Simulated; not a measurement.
# Nb2C: what a guessed cell relaxes into, part 2 of 2

The task: take a trial cell of Nb2C to zero force and stress.

DFT PBE, scalar-relativistic, plane waves, PAW. The steps go on from the part before.

### Step 4. Spin check on a coarse mesh

Contents of input.yaml:

```yaml
crystal:
  lattice:
    - [3.0119342689, 0.0, 0.0]
    - [0.0, 3.0119342689, 0.0]
    - [0.0, 0.0, 5.5540934236]
  atoms:
    - { symbol: Nb, position: [0.5, 0.5, 0.5], spin: 1.0 }
    - { symbol: Nb, position: [0.5, 0.5, 0.0], spin: 1.0 }
    - { symbol: C, position: [0.0, 0.0, 0.5] }
basis:
  ecutwfc: 420
kpoints:
  mp_grid: { grid: [6, 6, 4] }
hamiltonian:
  xc: pbe
scf:
  occupations: { method: gaussian, width: 0.1 }
  lower_state_search: "off"
output:
  forces: true
  stress: true
  eigenvalues: true
  populations: true
magnetization:
  spin_polarized: true
```

Launch:

```
> dft run input.yaml --threads 1 --pin off --max-ram 2560MiB --backend cpu --events-out ev --progress --plain --runs-dir out
```

The log of the run, cut to the lines that bear on the results:

```text
[...]
SCF converged after 20 iterations
Magnetization: -0.0001 μB (15.0000 up, 15.0000 down)
Absolute magnetization: 0.0001 μB (∫|ρ↑−ρ↓|, with the PAW one-centre terms)
Spin contamination: 0.0000 ħ² per cell (⟨S²⟩ above its minimum at these occupations)
Per-site moments (μB) at R_I (Å): [(-2.130264046091339e-6, 0.8785256477362763), (-6.1098558446458e-5, 1.1455317686175002), (-1.5347225843308408e-7, 0.8785256477362763)]
Free energy (F): -9352.965970 eV
[...]
E sigma→0 (E₀):  -9352.955580 eV
Entropy (-TS):   -0.020780 eV (-6.927 meV/atom)
Fermi energy:    13.950853 eV
[...]
--- Forces (eV/Å), atoms counted from 1 ---
  atom   1  Nb     0.00000000    -0.00000000     0.00000000
  atom   2  Nb     0.00000000     0.00000000     0.00000000
  atom   3  C     -0.00000000    -0.00000000     0.00000000
[...]
--- Stress (GPa, compression-positive) ---
       -0.287135       0.000000       0.000000
        0.000000      -0.287135       0.000000
        0.000000       0.000000       0.128986
  P = ⅓ Tr σ = -0.1484 GPa (-1.484 kbar)
--- Band table (eV; the first three rows and the last of 60) ---
  k-point 0 ↑: bands = ["-41.1627", "-40.7837", "-17.7346", "-16.8841", "-16.8841", "-16.6514", "-16.6514", "-16.5166", "2.1371", "9.7570", "10.9763", "11.2745", "11.4624", "12.4356", "14.2385", "14.2385", "14.4442", "14.4442", "16.2903", "17.3235"]
[...]
--- Löwdin populations: 3 sites ---
  site symbol       q [e]    m [muB]
     0     Nb     12.6071    -0.0000
     1     Nb     12.7904    -0.0001
     2      C      4.5138     0.0000
  spilling = 0.002956 (of n_electrons = 30.000000)
```

It took 7.7 s on 1 thread of Arm Neoverse V2, shared host; peak memory 0.32 GiB.

Site by site:

```
atom  Löwdin electrons
 Nb1             12.61
 Nb2             12.79
  C3              4.51
```

The same cell is solved with trial moments on Nb. The largest site moment that stays is 0.00 μB and the cell's total 0.00 μB. The workflow keeps spin only above 0.25 μB on a site, so the next run goes without spin.

### Step 5. Relaxation on the finer mesh

The end of the coarse run is made exact in the group found at a tolerance of 0.06 Å and reduced to its primitive cell.

Contents of input.yaml:

```yaml
crystal:
  lattice:
    - [3.0119342689, 0.0, 0.0]
    - [0.0, 3.0119342689, 0.0]
    - [0.0, 0.0, 5.5540934236]
  atoms:
    - { symbol: Nb, position: [0.5, 0.5, 0.5] }
    - { symbol: Nb, position: [0.5, 0.5, 0.0] }
    - { symbol: C, position: [0.0, 0.0, 0.5] }
basis:
  ecutwfc: 420
kpoints:
  mp_grid: { grid: [16, 16, 8] }
hamiltonian:
  xc: pbe
scf:
  occupations: { method: gaussian, width: 0.1 }
output:
  forces: true
  stress: true
  eigenvalues: true
relax:
  adjacent_minimum: "off"
  f_tol: 0.01
  max_steps: 80
  cell: { stress_tol: 0.05 }
```

Launch:

```
> dft run input.yaml --threads 1 --pin off --max-ram 2560MiB --backend cpu --events-out ev --progress --plain --runs-dir out
```

The log of the run, cut to the lines that bear on the results:

```text
Warning: RAYON_NUM_THREADS=1 ignored (pool sized by the plan → 1); use --threads N
[...]
Pseudopotentials: kind: paw
Pseudopotential: Nb, paw, valence charge 13, recommended cutoff 420 eV (normal), Nb.paw
Pseudopotential: C, paw, valence charge 4, recommended cutoff 420 eV (normal), C.paw
Functional definition: PBE
[...]
Crystal: 3 atoms, lattice volume = 50.385 Å³
Basis set: ecut = 420 eV, 987 PW (Γ), exchange–correlation on 48×48×80 points (8 copies of the dense FFT grid, shifted against one another)
Bands: 19, of which v1, the nominal top of the filled ones, is band 15 counted from 1 (14 counted from 0)
Symmetry: 16 space group operations
Space group: P4/mmm (ITA 123), of the structure as read, at distance tolerance 3.7e-5 Å
k-points: 225 of 2048
[...]
SCF iter   1: F=—  HF=-9353.029829 eV  |F-HF|=—  |Δ(HF+E_count)|=         —  Δρ=9.17e-3  dr2=1.98e-1  ethr=1.77e-3  ⟨swp⟩=5.1  Hψ=19489  notcnv=0
[...]
--- Stress (GPa, compression-positive) ---
        0.042657       0.000000       0.000000
        0.000000       0.042657       0.000000
        0.000000       0.000000      -0.000024
  P = ⅓ Tr σ = 0.0284 GPa (0.284 kbar)
--- Band table (eV; the first three rows and the last of 225) ---
  k-point 0: bands = ["-41.2276", "-40.8170", "-17.7676", "-16.9479", "-16.9479", "-16.6806", "-16.6806", "-16.5756", "2.1327", "9.7016", "10.9402", "11.2482", "11.4161", "12.3660", "14.2512", "14.2512", "14.4320", "14.4320", "16.2755"]
[...]
--- Relaxed structure (3 steps of the walk, 3 accepted, 1 SCFs on fresh bases) ---
  F+E_penalty+E_count = -9353.00830073 eV   max|allowed force component| = 2.090e-29 eV/Å   (the final SCF, on the basis selected at the relaxed cell)
  cell:  # Å, volume = 50.5256 Å³
    - [3.010792100934165, 0.0, 0.0]
    - [0.0, 3.010792100934165, 0.0]
    - [0.0, 0.0, 5.573780925480577]
  atoms:
    - { symbol: Nb, position: [0.5, 0.5, 0.5] }
    - { symbol: Nb, position: [0.5, 0.5, 0.0] }
    - { symbol: C, position: [2.984852919241226e-35, 3.913196295797424e-36, 0.5] }
```

Wall time 41 s (1 thread of Arm Neoverse V2, shared host); peak memory 0.46 GiB.

The steps of the relaxation:

| step | energy from step 1 (eV/cell) | largest force component (eV/Å) | pressure (GPa) | volume (Å³) |
| --- | --- | --- | --- | --- |
| 1 | 0.0000 | 0.0000 | 0.21 | 50.39 |
| 2 | -0.0001 | 0.0000 | -0.23 | 50.64 |
| 3 | -0.0003 | 0.0000 | 0.03 | 50.53 |
| 4 | -0.0004 | 0.0000 | 0.03 | 50.53 |

Step 1 is the start. Step 4 repeats the geometry before it on a plane-wave basis chosen anew for that cell, so its energy need not be comparable with the rows above.

|  | before | after | change |
| --- | --- | --- | --- |
| a (Å) | 3.012 | 3.011 | 0.0 % |
| b (Å) | 3.012 | 3.011 | 0.0 % |
| c (Å) | 5.554 | 5.574 | +0.4 % |
| volume (Å³/atom) | 16.80 | 16.84 | +0.3 % |
| shortest distance (Å) | 2.130 | 2.129 | 0.0 % |
| space group (0.01 Å) | P4/mmm | P4/mmm | same |

Forces and stress were held to the start's 16 operations: a distortion of lower symmetry was not tested.

### Step 6. Changing settings: starting moments, mixing.algorithm broyden, mixing.beta 0.9, spin_polarized true

Contents of input.yaml:

```yaml
crystal:
  lattice:
    - [3.0119342689, 0.0, 0.0]
    - [0.0, 3.0119342689, 0.0]
    - [0.0, 0.0, 5.5540934236]
  atoms:
    - { symbol: Nb, position: [0.5, 0.5, 0.5], spin: 1.0 }
    - { symbol: Nb, position: [0.5, 0.5, 0.0], spin: 2.0 }
    - { symbol: C, position: [0.0, 0.0, 0.5], spin: 2.0 }
basis:
  ecutwfc: 420
kpoints:
  mp_grid: { grid: [16, 16, 8] }
hamiltonian:
  xc: pbe
scf:
  occupations: { method: gaussian, width: 0.1 }
  mixing: { algorithm: broyden, beta: 0.9 }
output:
  forces: true
  eigenvalues: true
  stress: true
relax:
  adjacent_minimum: "off"
  f_tol: 0.01
  max_steps: 80
  cell: { stress_tol: 0.05 }
magnetization:
  spin_polarized: true
```

Launch:

```
> dft run input.yaml --threads 1 --pin off --max-ram 2560MiB --backend cpu --events-out ev --progress --plain --runs-dir out
```

The log of the run, cut to the lines that bear on the results:

```text
Warning: RAYON_NUM_THREADS=1 ignored (pool sized by the plan → 1); use --threads N
[...]
Pseudopotentials: kind: paw
Pseudopotential: Nb, paw, valence charge 13, recommended cutoff 420 eV (normal), Nb.paw
Pseudopotential: C, paw, valence charge 4, recommended cutoff 420 eV (normal), C.paw
Functional definition: PBE
[...]
Crystal: 3 atoms, lattice volume = 50.385 Å³
Basis set: ecut = 420 eV, 987 PW (Γ), exchange–correlation on 48×48×80 points (8 copies of the dense FFT grid, shifted against one another)
Bands: 22, of which v1, the nominal top of the filled ones, is band 15 counted from 1 (14 counted from 0)
Symmetry: 16 space group operations
Space group: P4/mmm (ITA 123), of the structure as read, at distance tolerance 3.7e-5 Å
Magnetic group: BNS 123.339 (UNI 999), of the structure as read, at distance tolerance 3.7e-5 Å
k-points: 225 of 2048
[...]
Starting moments: Σ|m| = 5 μB on 3 of 3 sites
[...]
WARN: the starting moments were not kept: the SCF closed with an absolute magnetisation of 2.0e-6 μB, where they sum to 5 μB in size (3 sites). That is at most 0.1 of that sum. Measured as dr2_m measures the in/out step, that magnetisation stands 5.8e-13 eV from none, at or under the [...]
E sigma→0 (E₀):  -9353.002743 eV
Entropy (-TS):   -0.011116 eV (-3.705 meV/atom)
Fermi energy:    13.887249 eV
[...]
--- Forces (eV/Å), atoms counted from 1 ---
  atom   1  Nb     0.00000000     0.00000000     0.00000000
  atom   2  Nb     0.00000000     0.00000000     0.00000000
  atom   3  C     -0.00000000    -0.00000000     0.00000000
[...]
--- Stress (GPa, compression-positive) ---
        0.042438       0.000000       0.000000
        0.000000       0.042438       0.000000
        0.000000       0.000000       0.000132
  P = ⅓ Tr σ = 0.0283 GPa (0.283 kbar)
--- Band table (eV; the first three rows and the last of 450) ---
[... band rows left out ...]
[...]
--- Relaxed structure (3 steps of the walk, 3 accepted, 1 SCFs on fresh bases) ---
  F+E_penalty+E_count = -9353.00830074 eV   max|allowed force component| = 9.565e-30 eV/Å   (the final SCF, on the basis selected at the relaxed cell)
  cell:  # Å, volume = 50.5256 Å³
    - [3.010793408909304, 1.2269907415813913e-35, 0.0]
    - [1.2269907415813913e-35, 3.010793408909304, 0.0]
    - [0.0, 0.0, 5.573775987628875]
  atoms:
    - { symbol: Nb, position: [0.5, 0.5, 0.5] }
    - { symbol: Nb, position: [0.5, 0.5, 0.0] }
    - { symbol: C, position: [9.658101496010664e-36, 5.453496965419815e-36, 0.5] }
```

Run time: 1.9 min. Hardware: 1 thread of Arm Neoverse V2, shared host; peak memory 0.63 GiB.

```
    run     ending  energy change  pressure (GPa)  gap (eV)  force (eV/Å)  cycles     time
 step 5  converged              0             0.0      0.00          0.00       -     41 s
variant  converged   0.0 meV/atom             0.0      0.00          0.00       -  1.9 min
```

With the changed spin polarisation and mixing the energy stays within 0.5 meV/atom: no moment survives, so both runs end on the same non-magnetic state.

### Step 7. Outcome

What follows sums up all 2 parts. Changes of volume or cell count from the first structure of part 1.

| quantity | value |
| --- | --- |
| symmetry at the end (tolerance 0.05 Å) | space group P4/mmm (No. 123) |
| conventional cell | a = 3.011 Å, b = 3.011 Å, c = 5.574 Å, α = 90.00°, β = 90.00°, γ = 90.00° |
| volume | 16.84 Å³/atom |
| energy over the elements | +0.84 eV/atom |
| gap on the mesh | none (metal) |

**Reading.** The space group P4/mmm (No. 123) is kept, and the volume per atom shrinks by 7.4 % from the first guess. The formation energy is positive, so the separate elements lie lower. No finished test with a distortion of lower symmetry is shown, so the end may be a saddle point. Other magnetic orders were not searched.
